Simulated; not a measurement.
# MoSe: a scan of the volume, part 2 of 4

The task, for MoSe: follow energy and moments against volume.

DFT r2SCAN+U, scalar-relativistic, plane waves, PAW.

## (3) V/V0 = 0.86, start: ferromagnetic

input.yaml reads:

```yaml
crystal:
  lattice:
    - [3.8086996566, 0.0, 0.0]
    - [-1.9043498283, 3.298430658, 0.0]
    - [0.0, 0.0, 6.4847842366]
  atoms:
    - { symbol: Mo, position: [0.0, 0.0, 0.0], spin: 2.0 }
    - { symbol: Mo, position: [0.0, 0.0, 0.5], spin: 2.0 }
    - { symbol: Se, position: [0.3333333333, 0.6666666667, 0.25] }
    - { symbol: Se, position: [0.6666666667, 0.3333333333, 0.75] }
basis:
  ecutwfc: 500
kpoints:
  mp_grid: { grid: [12, 12, 6] }
hamiltonian:
  xc: r2scan
  hubbard: { sites: [{ species: Mo, l: d, u_eff: 4.38 }] }
scf:
  occupations: { method: gaussian, width: 0.1 }
output:
  forces: true
  stress: true
  eigenvalues: true
  populations: true
magnetization:
  spin_polarized: true
```

Started as:

```
$ dft run input.yaml --threads 1 --pin off --max-ram 2560MiB --backend cpu --events-out ev --progress --plain --runs-dir out
```

Output:

```text
Warning: RAYON_NUM_THREADS=1 ignored (pool sized by the plan → 1); use --threads N
Mo: projections on atomic orbitals take those of the free atom [Ar 3d10] 4s2 4p6 4d5 5s1, of charge +0.00 (hamiltonian.pseudopotentials.projection_atoms); the dataset's partial waves leave at most 6.0e-6 of an orbital's norm unspanned inside its sphere
Se: projections on atomic orbitals take those of the free atom [Ar] 3d10 4s2 4p4, of charge +0.00 (hamiltonian.pseudopotentials.projection_atoms); the dataset's partial waves leave at most 2.3e-6 of an orbital's norm unspanned inside its sphere
Engine: dft, x86_64-unknown-linux-gnu
Pseudopotentials: kind: paw
Pseudopotential: Mo, paw, valence charge 14, recommended cutoff 500 eV (meta_gga), Mo.paw
Pseudopotential: Se, paw, valence charge 16, recommended cutoff 500 eV (meta_gga), Se.paw
Functional definition: r2SCAN
  parameter k0 = 0.174
  parameter k1 = 0.065
  parameter a1 = 4.9479
  exchange = r2scan_x(k0 = k0, k1 = k1, a1 = a1)
  correlation = r2scan_c
Crystal: 4 atoms, lattice volume = 81.467 Å³
Basis set: ecut = 500 eV, 2033 PW (Γ), exchange–correlation on 120×120×192 points (64 copies of the dense FFT grid, shifted against one another)
Bands: 39, of which v1, the nominal top of the filled ones, is band 30 counted from 1 (29 counted from 0)
Symmetry: 24 space group operations
Space group: P63/mmc (ITA 194), of the structure as read, at distance tolerance 4.3e-5 Å
Magnetic group: BNS 194.263 (UNI 1493), of the structure as read, at distance tolerance 4.3e-5 Å
k-points: 76 of 864
Non-local potential: Mo, projectors of the file, l = 0: 3, l = 1: 2, l = 2: 2, l = 3: 1
Non-local potential: Se, projectors of the file, l = 0: 2, l = 1: 2, l = 2: 3, l = 3: 1
PAW form: soft (Blöchl's): semilocal exchange-correlation on the pseudo side does not see the compensation charge
PAW frozen core: Mo, regenerated for the run's functional (the file was generated under x = pbe(κ = 0.804, μ = 0.2195149727645171), c = pbe(β = 0.06672455060314922))
PAW frozen core: Se, regenerated for the run's functional (the file was generated under x = pbe(κ = 0.804, μ = 0.2195149727645171), c = pbe(β = 0.06672455060314922))
PAW one-centre angular grid: Mo, 590 points (default); XC on 160 Gauss nodes
PAW one-centre angular grid: Se, 590 points (default); XC on 160 Gauss nodes
Initial density: superposition of atomic densities (chi_scale 0.1, normalization cell)
Starting moments: Σ|m| = 4 μB on 2 of 4 sites
Initial wavefunctions: pseudopotential atomic-orbital guess
Functional: x = r2scan, c = r2scan; τ floored in thin density (d = 2e-4 eV/Å³)
SCF iter   1: F=—  HF=-20882.254203 eV  |F-HF|=—  |Δ(HF+E_count)|=         —  Δρ=4.12e-2 (↑3.46e-2 ↓4.12e-2)  dr2=2.75e0  dr2_τ=1.29e-1  dr2_m=6.67e-1  M=6.065 μB ∫|m|=6.163 μB  β_m=1.00  ethr=3.10e-3  ⟨swp⟩=5.6  Hψ=20798  notcnv=0
preconditioner: auto → Kerker (q_TF=auto, 2.593 Å⁻¹)  [metal: Δε(μ)=0.006 eV  Ē_g=9.074 eV  σ=0.100 eV  W_gap=0.03  n_scr=22 (ndim 8)  ℏωp=20.2 eV  f_vac=0.000  D(μ)=2.76/eV (n_scr^D=22)]
spin=Collinear: Kerker preconditioning applied to the charge; magnetization (m = ρ↑ − ρ↓) channel mixes plain (no charge-response kernel on spin).
SCF iter   2: F=—  HF=-20884.363300 eV  |F-HF|=—  |Δ(HF+E_count)|=    2.11e0  Δρ=2.45e-2 (↑1.44e-2 ↓2.45e-2)  dr2=1.09e0  dr2_τ=1.70e-2  dr2_m=1.24e-1  M=6.953 μB ∫|m|=7.196 μB  β_m=1.00  ethr=3.10e-3  ⟨swp⟩=2.1  Hψ=11249  notcnv=0  defer=300  κ⁻¹=1.0e0(r=1)
SCF iter   3: F=—  HF=-20884.798990 eV  |F-HF|=—  |Δ(HF+E_count)|=   4.36e-1  Δρ=1.01e-2 (↑8.21e-3 ↓1.01e-2)  dr2=1.10e-1  dr2_τ=1.19e-2  dr2_m=3.87e-2  M=7.330 μB ∫|m|=7.697 μB  β_m=1.00  ethr=1.82e-3  ⟨swp⟩=2.0  Hψ=9128  notcnv=0  defer=295  κ⁻¹=2.2e-2(r=2)
SCF iter   4: F=—  HF=-20885.132948 eV  |F-HF|=—  |Δ(HF+E_count)|=   3.34e-1  Δρ=6.78e-3 (↑6.78e-3 ↓4.70e-3)  dr2=4.26e-2  dr2_τ=2.72e-3  dr2_m=1.35e-2  M=7.592 μB ∫|m|=8.016 μB  β_m=1.00  ethr=1.84e-4  ⟨swp⟩=2.0  Hψ=8938  notcnv=0  defer=292  κ⁻¹=3.0e-3(r=3)
SCF iter   5: F=—  HF=-20885.365603 eV  |F-HF|=—  |Δ(HF+E_count)|=   2.33e-1  Δρ=4.54e-3 (↑4.54e-3 ↓3.71e-3)  dr2=1.97e-2  dr2_τ=8.02e-4  dr2_m=7.17e-3  M=7.843 μB ∫|m|=8.265 μB  β_m=1.00  ethr=7.10e-5  ⟨swp⟩=2.6  Hψ=11241  notcnv=0  defer=297  κ⁻¹=1.0e-4(r=4)
SCF iter   6: F=—  HF=-20885.538074 eV  |F-HF|=—  |Δ(HF+E_count)|=   1.72e-1  Δρ=2.32e-3 (↑2.32e-3 ↓1.97e-3)  dr2=4.43e-3  dr2_τ=2.44e-4  dr2_m=2.30e-3  M=7.975 μB ∫|m|=8.417 μB  β_m=1.20  ethr=3.28e-5  ⟨swp⟩=2.0  Hψ=11009  notcnv=0  defer=296
Mixer restart at iter 6: flushing history
spin-set hold released at iteration 6 (site moments contracting): the magnetisation degrees of freedom join the quasi-Newton model from the next iteration; the mixer history was flushed
SCF iter   7: F=—  HF=-20885.640253 eV  |F-HF|=—  |Δ(HF+E_count)|=   1.02e-1  Δρ=1.33e-3 (↑1.33e-3 ↓1.29e-3)  dr2=4.45e-3  dr2_τ=5.19e-5  dr2_m=1.94e-4  M=8.000 μB ∫|m|=8.492 μB  β_m=1.20  ethr=7.38e-6  ⟨swp⟩=2.0  Hψ=10622  notcnv=0  defer=298  κ⁻¹=1.0e0(r=1)
SCF iter   8: F=—  HF=-20885.759163 eV  |F-HF|=—  |Δ(HF+E_count)|=   1.19e-1  Δρ=8.60e-4 (↑8.60e-4 ↓6.68e-4)  dr2=1.90e-3  dr2_τ=4.78e-5  dr2_m=7.80e-5  M=8.000 μB ∫|m|=8.617 μB  β_m=1.20  ethr=7.38e-6  ⟨swp⟩=2.3  Hψ=11157  notcnv=0  defer=297  κ⁻¹=1.6e-2(r=2)
SCF iter   9: F=—  HF=-20885.759685 eV  |F-HF|=—  |Δ(HF+E_count)|=   5.22e-4  Δρ=5.54e-4 (↑4.88e-4 ↓5.54e-4)  dr2=1.06e-3  dr2_τ=4.94e-6  dr2_m=4.12e-6  M=8.000 μB ∫|m|=8.613 μB  β_m=1.20  ethr=3.17e-6  ⟨swp⟩=2.8  Hψ=10357  notcnv=0  defer=284  κ⁻¹=3.4e-3(r=3)
SCF iter  10: F=—  HF=-20885.759809 eV  |F-HF|=—  |Δ(HF+E_count)|=   1.24e-4  Δρ=2.79e-4 (↑2.79e-4 ↓2.69e-4)  dr2=2.67e-4  dr2_τ=3.08e-6  dr2_m=3.07e-6  M=8.000 μB ∫|m|=8.613 μB  β_m=1.20  ethr=1.77e-6  ⟨swp⟩=2.0  Hψ=9893  notcnv=0  defer=284  κ⁻¹=1.0e-3(r=4)
SCF iter  11: F=—  HF=-20885.759875 eV  |F-HF|=—  |Δ(HF+E_count)|=   6.65e-5  Δρ=1.24e-4 (↑1.24e-4 ↓1.21e-4)  dr2=3.97e-5  dr2_τ=6.99e-7  dr2_m=3.51e-7  M=8.000 μB ∫|m|=8.616 μB  β_m=1.20  ethr=4.45e-7  ⟨swp⟩=2.2  Hψ=8304  notcnv=0  defer=284  κ⁻¹=1.1e-4(r=5)
SCF iter  12: F=—  HF=-20885.759871 eV  |F-HF|=—  |Δ(HF+E_count)|=   4.32e-6  Δρ=8.35e-5 (↑7.66e-5 ↓8.35e-5)  dr2=2.06e-5  dr2_τ=2.85e-7  dr2_m=1.40e-7  M=8.000 μB ∫|m|=8.616 μB  β_m=1.20  ethr=6.62e-8  ⟨swp⟩=2.5  Hψ=10052  notcnv=0  defer=283  κ⁻¹=3.8e-5(r=6)
SCF iter  13: F=—  HF=-20885.759881 eV  |F-HF|=—  |Δ(HF+E_count)|=   1.04e-5  Δρ=3.59e-5 (↑3.59e-5 ↓3.32e-5)  dr2=4.83e-6  dr2_τ=4.99e-8  dr2_m=4.37e-8  M=8.000 μB ∫|m|=8.616 μB  β_m=1.20  ethr=3.44e-8  ⟨swp⟩=2.1  Hψ=9668  notcnv=0  defer=283  κ⁻¹=1.7e-5(r=7)
SCF iter  14: F=—  HF=-20885.759881 eV  |F-HF|=—  |Δ(HF+E_count)|=   9.57e-7  Δρ=1.87e-5 (↑1.87e-5 ↓1.77e-5)  dr2=7.15e-7  dr2_τ=1.59e-8  dr2_m=2.39e-8  M=8.000 μB ∫|m|=8.616 μB  β_m=1.20  ethr=8.05e-9  ⟨swp⟩=2.0  Hψ=9902  notcnv=0  defer=283  κ⁻¹=2.0e-6(r=8)
SCF iter  15: F=—  HF=-20885.759881 eV  |F-HF|=—  |Δ(HF+E_count)|=   2.19e-7  Δρ=1.29e-5 (↑1.24e-5 ↓1.29e-5)  dr2=3.43e-7  dr2_τ=8.84e-9  dr2_m=1.56e-8  M=8.000 μB ∫|m|=8.616 μB  β_m=1.20  ethr=1.19e-9  ⟨swp⟩=2.0  Hψ=9844  notcnv=0  defer=283  κ⁻¹=1.0e-6(r=8)
SCF iter  16: F=-20885.759881 eV  HF=-20885.759881 eV  |F-HF|=2.92e-8  |Δ(HF+E_count)|=   2.61e-7  Δρ=4.49e-6 (↑3.64e-6 ↓4.49e-6)  dr2=6.82e-8  dr2_τ=4.59e-10  dr2_m=8.43e-10  M=8.000 μB ∫|m|=8.616 μB  ethr=1.67e-10  ⟨swp⟩=7.1  Hψ=23989  notcnv=0
SCF 1 converged in 16 iterations: F = -20885.759881 eV  dr2 = 6.82e-8
this state was not tested for a lower state beside it, because the mixer in use, unlike msr1, does not test its closes by its own steps (another_mixer; see scf.mixing.algorithm and scf.lower_state_search)
SCF converged after 16 iterations
Magnetization: 8.0000 μB (34.0000 up, 26.0000 down)
Absolute magnetization: 8.5896 μB (∫|ρ↑−ρ↓|, with the PAW one-centre terms)
Spin contamination: 0.2677 ħ² per cell (⟨S²⟩ above its minimum at these occupations)
Per-site moments (μB) at R_I (Å): [(3.2419484234819818, 1.12693870251639), (3.2419484234819813, 1.12693870251639), (-0.12303012364686883, 1.12693870251639), (-0.12303012364686867, 1.12693870251639)]
Free energy (F): -20885.759881 eV
Harris-Foulkes:  -20885.759881 eV  (|F-HF|=2.92e-8)
Internal energy: -20885.756476 eV  (E = F + TS)
E sigma→0 (E₀):  -20885.758179 eV
Entropy (-TS):   -0.003405 eV (-0.851 meV/atom)
Fermi energy:    14.343534 eV
--- Per-component energies (eV) ---
  E_band       = -969.634163
  E_kinetic    = 1132.371719
  E_local      = -6474.454225  (includes V_loc(G=0)·N_el)
  E_nonlocal   = -892.309761
  E_hartree    = 2923.224513
  E_xc         = -556.785740
  E_vxc        = -728.687441  (∫ρ·V_xc dr)
  E_hubbard    = 3.401487  (on-site DFT+U / exact-exchange correction)
  E_vhub       = -14.913210  (the Hubbard potential's part of the band-sum identity)
  E_paw        = -10290.613960  (= ΣΔE_a)
  E_vpaw       = 116.787620  (= ΣTr[D̂ρ^β])
  E_aug_tail   = -0.000410  (compensation charges beyond the density's cutoff)
  E_vtau       = 45.121177  (kinetic-family band-sum trace: ∫τ·v_τ [+ j·A + Jᵃ·Aᵃ] dr)
  E_ewald      = -6726.618151
  E_core_change = -3.971948  (= ΣΔE_core)
  E_smearing   = -0.003405  (= −TS)
  E_closure    = -0.000000  (closes the sum)
  Σ components = -20885.759881   (vs F -20885.759881, Δ=0.00e0)
--- Forces (eV/Å), atoms counted from 1 ---
  atom   1  Mo     0.00000000     0.00000000    -0.00000000
  atom   2  Mo    -0.00000000    -0.00000000     0.00000000
  atom   3  Se     0.00000000    -0.00000000     0.00000000
  atom   4  Se    -0.00000000     0.00000000     0.00000000
  max |Σ_I F_I| component: 4.63e-18 eV/Å
--- Stress (GPa, compression-positive) ---
       14.564042       0.000000       0.000000
       -0.000000      14.564042       0.000000
        0.000000       0.000000      16.719118
  P = ⅓ Tr σ = 15.2824 GPa (152.824 kbar)
--- Band table (eV; the first three rows and the last of 152) ---
  k-point 0 ↑: bands = ["-49.9703", "-49.9651", "-35.2470", "-35.2470", "-35.2463", "-35.2463", "-35.2390", "-35.2390", "-35.2387", "-35.2387", "-35.2387", "-35.2379", "-23.7487", "-23.5777", "-23.5777", "-23.5558", "-23.5558", "-23.5302", "-1.5613", "-0.3136", "5.9423", "7.7547", "7.8184", "7.8184", "9.3336", "9.3336", "9.6223", "9.6223", "11.5322", "11.5322", "11.6085", "11.9136", "11.9136", "12.8095", "15.6770", "16.4894", "16.4894", "16.8759", "20.5437"]
  k-point 1 ↑: bands = ["-49.9689", "-49.9641", "-35.2470", "-35.2470", "-35.2464", "-35.2464", "-35.2390", "-35.2390", "-35.2388", "-35.2388", "-35.2386", "-35.2380", "-23.7355", "-23.5763", "-23.5763", "-23.5574", "-23.5574", "-23.5461", "-1.4924", "-0.4191", "6.1397", "7.7863", "7.9065", "7.9065", "9.4059", "9.4059", "9.4513", "9.4513", "10.9596", "10.9596", "11.2649", "12.3878", "12.6533", "12.6533", "16.2114", "16.2455", "16.2455", "17.2358", "20.7797"]
  k-point 2 ↑: bands = ["-49.9657", "-49.9626", "-35.2469", "-35.2469", "-35.2465", "-35.2465", "-35.2389", "-35.2389", "-35.2388", "-35.2388", "-35.2385", "-35.2381", "-23.6982", "-23.5886", "-23.5724", "-23.5724", "-23.5615", "-23.5615", "-1.2967", "-0.6850", "6.6672", "7.7321", "8.1629", "8.1629", "9.0340", "9.0340", "9.6175", "9.6175", "10.3985", "10.3985", "10.7966", "11.5673", "13.6526", "13.6526", "15.5866", "15.5866", "17.3202", "17.8861", "21.2202"]
  k-point 75 ↓: bands = ["-47.0368", "-47.0368", "-35.2622", "-35.2622", "-35.2620", "-35.2620", "-35.2601", "-35.2601", "-35.2574", "-35.2574", "-35.2573", "-35.2573", "-20.2788", "-20.2788", "-20.2454", "-20.2454", "-20.2439", "-20.2439", "-0.2759", "-0.2759", "8.6122", "8.6122", "8.9356", "8.9356", "9.8921", "9.8921", "16.6959", "16.6959", "17.8881", "17.8881", "18.1283", "18.1283", "18.5717", "18.5717", "20.2043", "20.2043", "20.7740", "20.7740", "20.9946"]
Occupation matrices written to <dir>
--- Löwdin populations: 4 sites ---
  site symbol       q [e]    m [muB]
     0     Mo     13.4370     4.1666
     1     Mo     13.4370     4.1666
     2     Se     16.4753    -0.2211
     3     Se     16.4753    -0.2211
  spilling = 0.002923 (of n_electrons = 60.000000)
```

Run time: 65 s. Hardware: 1 thread of Intel Xeon Platinum 8488C (Sapphire Rapids), shared host; peak memory 1.1 GiB.

Result: -5221.4395 eV/atom at zero smearing, pressure 15.28 GPa and no gap on the mesh. Site moments in spheres: Mo +3.24 (×2), Se -0.12 (×2) μB; cell moment 8.00 μB. The log warns that the count of filled bands differs between k-points; that the state wasn't tested for a lower one.

(Continued in part 3 of 4.)
